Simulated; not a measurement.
# PbF3: the cost of one run

Computed with an electronic-structure code (DFT PBE, scalar-relativistic, plane waves, PAW, unless a step's input says otherwise).

### 1 The starting structure

The structure is cubic, space group Pm-3m (No. 221). The conventional cell has a = 3.972 Å, b = 3.972 Å, c = 3.972 Å, α = 90.00°, β = 90.00°, γ = 90.00°. Pb (site symmetry m-3m) has 12 F at 2.81 Å as nearest neighbours. Around F (site symmetry 4/mmm) lie 4 Pb at 2.81 Å and 8 F at 2.81 Å.

Coordinates:

```xyz
4
Lattice="3.9724 0.0000 0.0000 0.0000 3.9724 0.0000 0.0000 0.0000 3.9724" Properties=species:S:1:pos:R:3 pbc="T T T"
Pb    0.0000    0.0000    0.0000
F     0.0000    1.9862    1.9862
F     1.9862    0.0000    1.9862
F     1.9862    1.9862    0.0000
```

This is candidate A: Cu3Au (L1_2) type (Pm-3m, No. 221).

(A quick probe on a coarse mesh, which set the mesh and smearing, is not shown.)

### 3 A loose first relaxation (candidate A)

input.yaml reads:

```yaml
crystal:
  lattice:
    - [3.972405714, 0.0, 0.0]
    - [0.0, 3.972405714, 0.0]
    - [0.0, 0.0, 3.972405714]
  atoms:
    - { symbol: Pb, position: [0.0, 0.0, 0.0] }
    - { symbol: F, position: [0.0, 0.5, 0.5] }
    - { symbol: F, position: [0.5, 0.0, 0.5] }
    - { symbol: F, position: [0.5, 0.5, 0.0] }
basis:
  ecutwfc: 420
kpoints:
  mp_grid: { grid: [4, 4, 4] }
hamiltonian:
  xc: pbe
scf:
  occupations: { method: gaussian, width: 0.1 }
  lower_state_search: "off"
output:
  forces: true
  stress: true
  eigenvalues: true
relax:
  adjacent_minimum: "off"
  f_tol: 0.04
  max_steps: 70
  cell: { stress_tol: 0.4 }
```

Launch:

```
$ dft run input.yaml --threads 1 --pin off --max-ram 2560MiB --backend cpu --events-out ev --progress --plain --runs-dir out
```

**Question.** How long does this run take on 1 thread of Arm Neoverse V1, shared host, and how much memory does it need?

About 9.3 s, with a peak of 0.3 GiB.
